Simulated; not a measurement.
# Be4ZnTe: one candidate of a structure search, part 3 of 4

Where does this trial cell of Be4ZnTe go when cell and atoms are let free?

DFT PBE, scalar-relativistic, plane waves, PAW. Earlier steps stand in the parts before.

### 4 Final relaxation

The end of the coarse run is made exact in the group found at a tolerance of 0.06 Å and reduced to its primitive cell.

Input file input.yaml:

```yaml
crystal:
  lattice:
    - [3.8282695497, 0.0, 0.0]
    - [0.0, 3.8282695497, 0.0]
    - [0.0, 0.0, 6.0162617581]
  atoms:
    - { symbol: Be, position: [0.5, 0.0, 0.8072258016] }
    - { symbol: Be, position: [0.0, 0.5, 0.1927741984] }
    - { symbol: Be, position: [0.5, 0.0, 0.1927741984] }
    - { symbol: Be, position: [0.0, 0.5, 0.8072258016] }
    - { symbol: Zn, position: [0.0, 0.0, 0.0] }
    - { symbol: Te, position: [0.5, 0.5, 0.5] }
basis:
  ecutwfc: 420
kpoints:
  mp_grid: { grid: [10, 10, 6] }
hamiltonian:
  xc: pbe
scf:
  occupations: { method: gaussian, width: 0.1 }
output:
  forces: true
  stress: true
  eigenvalues: true
relax:
  adjacent_minimum: "off"
  f_tol: 0.01
  max_steps: 80
  cell: { stress_tol: 0.05 }
```

Run with:

```bash
$ dft run input.yaml --threads 1 --pin off --max-ram 2560MiB --backend cpu --events-out ev --progress --plain --runs-dir out
```

The log of the run:

```text
Warning: RAYON_NUM_THREADS=1 ignored (pool sized by the plan → 1); use --threads N
Engine: dft, aarch64-unknown-linux-gnu
Pseudopotentials: kind: paw
Pseudopotential: Be, paw, valence charge 2, recommended cutoff 420 eV (normal), Be.paw
Pseudopotential: Zn, paw, valence charge 12, recommended cutoff 420 eV (normal), Zn.paw
Pseudopotential: Te, paw, valence charge 16, recommended cutoff 420 eV (normal), Te.paw
Functional definition: PBE
  parameter kappa = 0.804
  parameter beta = 0.06672455060314922
  exchange = pbe_x(kappa = kappa, mu = beta*pi^2/3)
  correlation = pbe_c(beta = beta)
Crystal: 6 atoms, lattice volume = 88.172 Å³
Basis set: ecut = 420 eV, 1741 PW (Γ), exchange–correlation on 54×54×90 points (8 copies of the dense FFT grid, shifted against one another)
Bands: 24, of which v1, the nominal top of the filled ones, is band 18 counted from 1 (17 counted from 0)
Symmetry: 16 space group operations
Space group: P4/mmm (ITA 123), of the structure as read, at distance tolerance 4.5e-5 Å
k-points: 84 of 600
Non-local potential: Be, projectors of the file, l = 0: 2, l = 1: 2, l = 2: 1
Non-local potential: Zn, projectors of the file, l = 0: 2, l = 1: 2, l = 2: 3, l = 3: 1
Non-local potential: Te, projectors of the file, l = 0: 2, l = 1: 2, l = 2: 2, l = 3: 2
PAW form: soft (Blöchl's): semilocal exchange-correlation on the pseudo side does not see the compensation charge
PAW one-centre angular grid: Be, 110 points (default); XC on 64 Gauss nodes
PAW one-centre angular grid: Zn, 590 points (default); XC on 64 Gauss nodes
PAW one-centre angular grid: Te, 590 points (default); XC on 64 Gauss nodes
Initial density: superposition of atomic densities (neutral atoms: chi_scale 0, normalization atom), corrected by the library's trained network
Initial wavefunctions: pseudopotential atomic-orbital guess
Functional: x = pbe(κ = 0.804, μ = 0.2195149727645171), c = pbe(β = 0.06672455060314922)
SCF iter   1: F=—  HF=-10667.390204 eV  |F-HF|=—  |Δ(HF+E_count)|=         —  Δρ=3.06e-3  dr2=1.24e-2  ethr=1.77e-3  ⟨swp⟩=7.6  Hψ=10960  notcnv=0
preconditioner: auto → Kerker (q_TF=auto, 2.350 Å⁻¹)  [metal: Δε(μ)=0.016 eV  Ē_g=9.138 eV  σ=0.100 eV  W_gap=0.09  n_scr=20 (ndim 8)  ℏωp=20.2 eV  f_vac=0.005  D(μ)=1.35/eV (n_scr^D=6)]
SCF iter   2: F=—  HF=-10667.388372 eV  |F-HF|=—  |Δ(HF+E_count)|=   1.83e-3  Δρ=1.92e-3  dr2=4.49e-3  ethr=3.45e-5  ⟨swp⟩=1.9  Hψ=3145  notcnv=0
SCF iter   3: F=—  HF=-10667.387466 eV  |F-HF|=—  |Δ(HF+E_count)|=   9.06e-4  Δρ=5.59e-4  dr2=2.98e-4  ethr=1.25e-5  ⟨swp⟩=2.5  Hψ=2851  notcnv=0
SCF iter   4: F=—  HF=-10667.387395 eV  |F-HF|=—  |Δ(HF+E_count)|=   7.13e-5  Δρ=3.92e-4  dr2=9.59e-5  ethr=8.28e-7  ⟨swp⟩=2.0  Hψ=2976  notcnv=0
SCF iter   5: F=—  HF=-10667.387403 eV  |F-HF|=—  |Δ(HF+E_count)|=   7.71e-6  Δρ=1.43e-4  dr2=1.99e-5  ethr=2.66e-7  ⟨swp⟩=2.0  Hψ=2385  notcnv=0
SCF iter   6: F=—  HF=-10667.387404 eV  |F-HF|=—  |Δ(HF+E_count)|=   1.54e-6  Δρ=3.56e-5  dr2=2.93e-6  ethr=5.54e-8  ⟨swp⟩=3.0  Hψ=3668  notcnv=0
SCF iter   7: F=—  HF=-10667.387404 eV  |F-HF|=—  |Δ(HF+E_count)|=   7.36e-8  Δρ=1.24e-5  dr2=4.12e-7  ethr=8.15e-9  ⟨swp⟩=2.4  Hψ=2838  notcnv=0
SCF iter   8: F=-10667.387404 eV  HF=-10667.387404 eV  |F-HF|=3.61e-9  |Δ(HF+E_count)|=   9.50e-8  Δρ=3.75e-6  dr2=3.02e-8  ethr=2.78e-10  ⟨swp⟩=8.9  Hψ=9361  notcnv=0
SCF 1 converged in 8 iterations: F = -10667.387404 eV  dr2 = 3.02e-8
relax step   1: F+E_penalty+E_count = -10667.38740430 eV  Δ(F+E_penalty+E_count) = +0.000e0 eV  max|allowed force component| = 4.334e-2 eV/Å  Δτ_max = 0.0000 Å  P = +0.009 GPa  Ω = 88.172 Å³  (8 SCF iters, dr2 threshold 1.00e-7 eV, accepted)
Crystal: 6 atoms, lattice volume = 88.293 Å³
Initial density: handed on by an earlier stage of this run
Initial wavefunctions: those handed on with the density
iter 1 solved again at ethr=1.23e-6 eV; its pass at ethr=3.10e-3 eV (dr2=4.43e-4 eV) is discarded
SCF iter   1: F=—  HF=-10667.389318 eV  |F-HF|=—  |Δ(HF+E_count)|=         —  Δρ=4.98e-4  dr2=4.37e-4  ethr=1.23e-6  ⟨swp⟩=2.1  Hψ=11024  notcnv=0
preconditioner: auto → Kerker (q_TF=auto, 2.349 Å⁻¹)  [metal: Δε(μ)=0.008 eV  Ē_g=9.112 eV  σ=0.100 eV  W_gap=0.05  n_scr=20 (ndim 8)  ℏωp=20.2 eV  f_vac=0.004  D(μ)=1.52/eV (n_scr^D=6)]
SCF iter   2: F=—  HF=-10667.389301 eV  |F-HF|=—  |Δ(HF+E_count)|=   1.66e-5  Δρ=3.20e-4  dr2=1.73e-4  ethr=1.22e-6  ⟨swp⟩=1.0  Hψ=2016  notcnv=0
SCF iter   3: F=—  HF=-10667.389294 eV  |F-HF|=—  |Δ(HF+E_count)|=   6.90e-6  Δρ=3.77e-4  dr2=8.56e-5  ethr=4.80e-7  ⟨swp⟩=2.0  Hψ=3000  notcnv=0
SCF iter   4: F=—  HF=-10667.389255 eV  |F-HF|=—  |Δ(HF+E_count)|=   3.87e-5  Δρ=3.09e-5  dr2=1.41e-6  ethr=2.38e-7  ⟨swp⟩=2.0  Hψ=2704  notcnv=0
SCF iter   5: F=—  HF=-10667.389256 eV  |F-HF|=—  |Δ(HF+E_count)|=   5.12e-7  Δρ=3.39e-5  dr2=7.67e-7  ethr=1.67e-9  ⟨swp⟩=6.9  Hψ=9826  notcnv=0
SCF iter   6: F=-10667.389256 eV  HF=-10667.389256 eV  |F-HF|=7.73e-8  |Δ(HF+E_count)|=   2.23e-7  Δρ=7.92e-6  dr2=4.80e-8  ethr=1.67e-9  ⟨swp⟩=5.0  Hψ=7532  notcnv=0
SCF 2 converged in 6 iterations: F = -10667.389256 eV  dr2 = 4.80e-8
relax step   2: F+E_penalty+E_count = -10667.38925567 eV  Δ(F+E_penalty+E_count) = -1.851e-3 eV  max|allowed force component| = 1.852e-2 eV/Å  Δτ_max = 0.0029 Å  P = -0.037 GPa  Ω = 88.293 Å³  energy of the carried Pulay correction = -2.788e-5 eV  (6 SCF iters, dr2 threshold 6.00e-7 eV, accepted)
Crystal: 6 atoms, lattice volume = 88.353 Å³
Basis set: ecut = 420 eV, 1739 PW (Γ), exchange–correlation on 54×54×90 points (8 copies of the dense FFT grid, shifted against one another)
iter 1 solved again at ethr=1.30e-7 eV; its pass at ethr=3.10e-3 eV (dr2=4.67e-5 eV) is discarded
SCF iter   1: F=—  HF=-10667.389300 eV  |F-HF|=—  |Δ(HF+E_count)|=         —  Δρ=1.97e-4  dr2=5.04e-5  ethr=1.30e-7  ⟨swp⟩=2.3  Hψ=10860  notcnv=0
preconditioner: auto → Kerker (q_TF=auto, 2.349 Å⁻¹)  [metal: Δε(μ)=0.003 eV  Ē_g=9.106 eV  σ=0.100 eV  W_gap=0.02  n_scr=20 (ndim 8)  ℏωp=20.1 eV  f_vac=0.004  D(μ)=1.53/eV (n_scr^D=6)]
SCF iter   2: F=—  HF=-10667.389345 eV  |F-HF|=—  |Δ(HF+E_count)|=   4.44e-5  Δρ=1.19e-4  dr2=2.03e-5  ethr=1.30e-7  ⟨swp⟩=1.0  Hψ=2016  notcnv=0
SCF iter   3: F=—  HF=-10667.389339 eV  |F-HF|=—  |Δ(HF+E_count)|=   5.71e-6  Δρ=7.15e-5  dr2=2.50e-6  ethr=5.63e-8  ⟨swp⟩=2.0  Hψ=3000  notcnv=0
SCF iter   4: F=—  HF=-10667.389338 eV  |F-HF|=—  |Δ(HF+E_count)|=   1.25e-6  Δρ=1.11e-5  dr2=1.35e-7  ethr=6.96e-9  ⟨swp⟩=2.0  Hψ=2526  notcnv=0
SCF iter   5: F=-10667.389338 eV  HF=-10667.389338 eV  |F-HF|=1.27e-8  |Δ(HF+E_count)|=   3.19e-8  Δρ=4.54e-6  dr2=2.69e-8  ethr=1.04e-10  ⟨swp⟩=5.6  Hψ=7965  notcnv=0
SCF 3 converged in 5 iterations: F = -10667.389338 eV  dr2 = 2.69e-8
relax step   3: F+E_penalty+E_count = -10667.38933774 eV  Δ(F+E_penalty+E_count) = -8.207e-5 eV  max|allowed force component| = 2.127e-3 eV/Å  Δτ_max = 0.0025 Å  P = -0.050 GPa  Ω = 88.353 Å³  energy of the carried Pulay correction = -4.198e-5 eV  (5 SCF iters, dr2 threshold 3.73e-8 eV, accepted)
Crystal: 6 atoms, lattice volume = 88.291 Å³
iter 1 solved again at ethr=3.83e-8 eV; its pass at ethr=3.10e-3 eV (dr2=1.38e-5 eV) is discarded
SCF iter   1: F=—  HF=-10667.389320 eV  |F-HF|=—  |Δ(HF+E_count)|=         —  Δρ=7.69e-5  dr2=1.38e-5  ethr=3.83e-8  ⟨swp⟩=2.0  Hψ=10831  notcnv=0
preconditioner: auto → Kerker (q_TF=auto, 2.349 Å⁻¹)  [metal: Δε(μ)=0.004 eV  Ē_g=9.107 eV  σ=0.100 eV  W_gap=0.02  n_scr=20 (ndim 8)  ℏωp=20.2 eV  f_vac=0.004  D(μ)=1.54/eV (n_scr^D=6)]
SCF iter   2: F=—  HF=-10667.389370 eV  |F-HF|=—  |Δ(HF+E_count)|=   5.03e-5  Δρ=4.11e-5  dr2=5.80e-6  ethr=3.83e-8  ⟨swp⟩=2.0  Hψ=2884  notcnv=0
SCF iter   3: F=—  HF=-10667.389366 eV  |F-HF|=—  |Δ(HF+E_count)|=   3.90e-6  Δρ=5.10e-5  dr2=1.97e-6  ethr=1.61e-8  ⟨swp⟩=2.0  Hψ=2985  notcnv=0
SCF iter   4: F=—  HF=-10667.389365 eV  |F-HF|=—  |Δ(HF+E_count)|=   8.16e-7  Δρ=1.30e-5  dr2=2.81e-7  ethr=5.47e-9  ⟨swp⟩=2.2  Hψ=2779  notcnv=0
SCF iter   5: F=—  HF=-10667.389365 eV  |F-HF|=—  |Δ(HF+E_count)|=   4.23e-8  Δρ=3.73e-6  dr2=2.69e-8  ethr=7.79e-10  ⟨swp⟩=2.0  Hψ=2356  notcnv=0
SCF iter   6: F=-10667.389365 eV  HF=-10667.389365 eV  |F-HF|=2.33e-10  |Δ(HF+E_count)|=   4.91e-9  Δρ=2.19e-6  dr2=5.05e-9  ethr=2.80e-11  ⟨swp⟩=4.6  Hψ=6605  notcnv=0
SCF 4 converged in 6 iterations: F = -10667.389365 eV  dr2 = 5.05e-9
relax step   4: F+E_penalty+E_count = -10667.38936516 eV  Δ(F+E_penalty+E_count) = -2.742e-5 eV  max|allowed force component| = 5.180e-4 eV/Å  Δτ_max = 0.0005 Å  P = -0.005 GPa  Ω = 88.291 Å³  energy of the carried Pulay correction = -2.756e-5 eV  (6 SCF iters, dr2 threshold 1.01e-8 eV, accepted)
Basis set: ecut = 420 eV, 1739 PW (Γ), exchange–correlation on 54×54×80 points (8 copies of the dense FFT grid, shifted against one another)
Initial wavefunctions: pseudopotential atomic-orbital guess (no wavefunctions were taken with the density)
iter 1 solved again at ethr=1.39e-7 eV; its pass at ethr=3.10e-3 eV (dr2=5.01e-5 eV) is discarded
SCF iter   1: F=—  HF=-10667.389510 eV  |F-HF|=—  |Δ(HF+E_count)|=         —  Δρ=5.43e-5  dr2=6.24e-8  ethr=1.39e-7  ⟨swp⟩=3.3  Hψ=16086  notcnv=0
preconditioner: auto → Kerker (q_TF=auto, 2.349 Å⁻¹)  [metal: Δε(μ)=0.005 eV  Ē_g=9.108 eV  σ=0.100 eV  W_gap=0.03  n_scr=20 (ndim 8)  ℏωp=20.2 eV  f_vac=0.004  D(μ)=1.54/eV (n_scr^D=6)]
SCF iter   2: F=—  HF=-10667.389381 eV  |F-HF|=—  |Δ(HF+E_count)|=   1.29e-4  Δρ=2.75e-5  dr2=1.82e-8  ethr=1.73e-10  ⟨swp⟩=3.0  Hψ=4047  notcnv=0
SCF iter   3: F=—  HF=-10667.389386 eV  |F-HF|=—  |Δ(HF+E_count)|=   5.52e-6  Δρ=5.67e-6  dr2=9.02e-9  ethr=5.05e-11  ⟨swp⟩=2.1  Hψ=2970  notcnv=0
SCF iter   4: F=—  HF=-10667.389387 eV  |F-HF|=—  |Δ(HF+E_count)|=   1.15e-7  Δρ=5.04e-7  dr2=7.53e-10  ethr=2.50e-11  ⟨swp⟩=2.0  Hψ=2516  notcnv=0
SCF iter   5: F=—  HF=-10667.389387 eV  |F-HF|=—  |Δ(HF+E_count)|=  4.22e-10  Δρ=4.42e-7  dr2=3.84e-10  ethr=2.09e-12  ⟨swp⟩=1.2  Hψ=2041  notcnv=0
SCF iter   6: F=-10667.389387 eV  HF=-10667.389387 eV  |F-HF|=1.82e-12  |Δ(HF+E_count)|=  8.04e-10  Δρ=8.81e-8  dr2=5.80e-12  ethr=1.00e-12  ⟨swp⟩=3.3  Hψ=8569  notcnv=0
SCF 5 converged in 6 iterations: F = -10667.389387 eV  dr2 = 5.80e-12
relax step   5: F+E_penalty+E_count = -10667.38938656 eV  Δ(F+E_penalty+E_count) = -2.140e-5 eV  max|allowed force component| = 5.068e-4 eV/Å  Δτ_max = 0.0000 Å  P = -0.004 GPa  Ω = 88.291 Å³  stress off target by 6.21e-3 GPa  SCF on the basis re-selected at this cell (its energy is not comparable with the rows above)  (6 SCF iters)
basis re-selected at this cell: Δ(F+E_penalty+E_count) = -2.140e-5 eV, ΔP = +0.000 GPa vs the last step (what re-selecting the basis moved, of the pressure what is left beyond the Pulay correction that the steps carried, after the strain that the cell walked since its last selection, with what the two solves' SCF thresholds leave and, on support functions, any second-order correction that the steps lacked; it is no measure of the basis error at this ecutwfc). The dense FFT grid was sized anew with the basis: this SCF ran on 27×27×40 points, the steps before it on 27×27×45, so part of this shift can come from that change (see relax.cell in the input reference). This SCF's stress stands 6.21e-3 GPa from its target on what of the cell is left free (relax.cell.stress_tol is 5.00e-2 GPa) and its largest allowed force component is 5.07e-4 eV/Å (relax.f_tol is 1.00e-2 eV/Å): within both
SCF converged after 6 iterations
Free energy (F): -10667.389387 eV
Harris-Foulkes:  -10667.389387 eV  (|F-HF|=1.82e-12)
Internal energy: -10667.381702 eV  (E = F + TS)
E sigma→0 (E₀):  -10667.385544 eV
Entropy (-TS):   -0.007684 eV (-1.281 meV/atom)
Fermi energy:    8.357370 eV
--- Per-component energies (eV) ---
  E_band       = -238.373125
  E_kinetic    = 385.760568
  E_local      = -3313.107055  (includes V_loc(G=0)·N_el)
  E_nonlocal   = 308.950187
  E_hartree    = 1690.011777
  E_xc         = -339.672031
  E_vxc        = -238.336870  (∫ρ·V_xc dr)
  E_paw        = -6716.013308  (= ΣΔE_a)
  E_vpaw       = -761.662917  (= ΣTr[D̂ρ^β])
  E_aug_tail   = -0.000551  (compensation charges beyond the density's cutoff)
  E_ewald      = -2683.311288
  E_smearing   = -0.007684  (= −TS)
  E_closure    = -0.000000  (closes the sum)
  Σ components = -10667.389387   (vs F -10667.389387, Δ=0.00e0)
--- Forces (eV/Å), atoms counted from 1 ---
  atom   1  Be     0.00000000     0.00000000     0.00050681
  atom   2  Be     0.00000000     0.00000000    -0.00050681
  atom   3  Be     0.00000000     0.00000000    -0.00050681
  atom   4  Be     0.00000000     0.00000000     0.00050681
  atom   5  Zn    -0.00000000     0.00000000     0.00000000
  atom   6  Te     0.00000000     0.00000000     0.00000000
  max |Σ_I F_I| component: 9.56e-30 eV/Å
--- Stress (GPa, compression-positive) ---
       -0.006207       0.000000       0.000000
        0.000000      -0.006207       0.000000
        0.000000       0.000000      -0.000233
  P = ⅓ Tr σ = -0.0042 GPa (-0.042 kbar)
--- Band table (eV; the first three rows and the last of 84) ---
  k-point 0: bands = ["-29.4485", "-29.4346", "-29.4346", "-29.3850", "-29.3680", "-4.9824", "-0.1162", "0.1146", "0.3851", "0.3851", "0.6013", "0.9100", "1.4351", "5.0830", "5.0830", "8.9474", "8.9474", "9.3188", "9.4757", "9.4911", "9.9859", "9.9859", "10.2448", "12.4849"]
  k-point 1: bands = ["-29.4485", "-29.4346", "-29.4346", "-29.3850", "-29.3680", "-4.9614", "-0.3758", "0.1146", "0.3828", "0.3828", "0.6013", "0.6548", "2.1785", "5.1929", "5.1929", "8.1862", "8.1862", "8.3250", "9.3362", "10.0600", "10.1935", "10.8901", "10.8901", "12.6505"]
  k-point 2: bands = ["-29.4485", "-29.4346", "-29.4346", "-29.3850", "-29.3680", "-4.9174", "-0.7892", "0.1146", "0.3783", "0.3783", "0.5592", "0.6014", "3.3406", "5.4908", "5.4908", "6.8986", "7.2831", "7.2831", "9.3761", "10.0911", "10.5396", "12.1740", "12.1871", "12.1871"]
  k-point 83: bands = ["-29.4450", "-29.4364", "-29.4364", "-29.3739", "-29.3712", "-3.4695", "0.2882", "0.3466", "0.3466", "0.4327", "0.6452", "2.6299", "2.7049", "2.7049", "3.0526", "4.0640", "4.0640", "5.5702", "9.5262", "9.5262", "9.9361", "10.5697", "12.9103", "12.9103"]
--- Relaxed structure (4 steps of the walk, 4 accepted, 1 SCFs on fresh bases) ---
  F+E_penalty+E_count = -10667.38938656 eV   max|allowed force component| = 5.068e-4 eV/Å   (the final SCF, on the basis selected at the relaxed cell)
  cell:  # Å, volume = 88.2912 Å³
    - [3.8425648223870446, 6.211984287198656e-35, 0.0]
    - [6.211984287198656e-35, 3.8425648223870446, 0.0]
    - [0.0, 0.0, 5.979638033059908]
  atoms:
    - { symbol: Be, position: [0.5, -5.895481298477667e-37, 0.8080387136883072] }
    - { symbol: Be, position: [7.271093601455806e-36, 0.5, 0.1919612863116929] }
    - { symbol: Be, position: [0.5, -5.895481298477667e-37, 0.1919612863116929] }
    - { symbol: Be, position: [9.629286120846878e-36, 0.5, 0.8080387136883072] }
    - { symbol: Zn, position: [-4.912901082064734e-36, 1.3756123029781255e-36, -2.102472574208426e-20] }
    - { symbol: Te, position: [0.5, 0.5, 0.49999999999999994] }
```

It took 57 s on 1 thread of Arm Neoverse V1, shared host; peak memory 0.46 GiB.

The steps of the relaxation:

```csv
step,energy from step 1 (eV/cell),largest force component (eV/Å),pressure (GPa),volume (Å³)
1,0.0000,0.0433,0.01,88.17
2,-0.0019,0.0185,-0.04,88.29
3,-0.0019,0.0021,-0.05,88.35
4,-0.0020,0.0005,0.00,88.29
5,-0.0020,0.0005,0.00,88.29
```

Step 1 is the start. Step 5 repeats the geometry before it on a plane-wave basis chosen anew for that cell, so its energy need not be comparable with the rows above.

|  | before | after | change |
| --- | --- | --- | --- |
| a (Å) | 3.828 | 3.843 | +0.4 % |
| b (Å) | 3.828 | 3.843 | +0.4 % |
| c (Å) | 6.016 | 5.980 | -0.6 % |
| volume (Å³/atom) | 14.70 | 14.72 | +0.1 % |
| shortest distance (Å) | 2.238 | 2.238 | 0.0 % |
| space group (0.01 Å) | P4/mmm | P4/mmm | same |

The run keeps the 16 symmetry operations of the start, so it could not have lowered the symmetry.

(Part 3 of 4 ends here.)
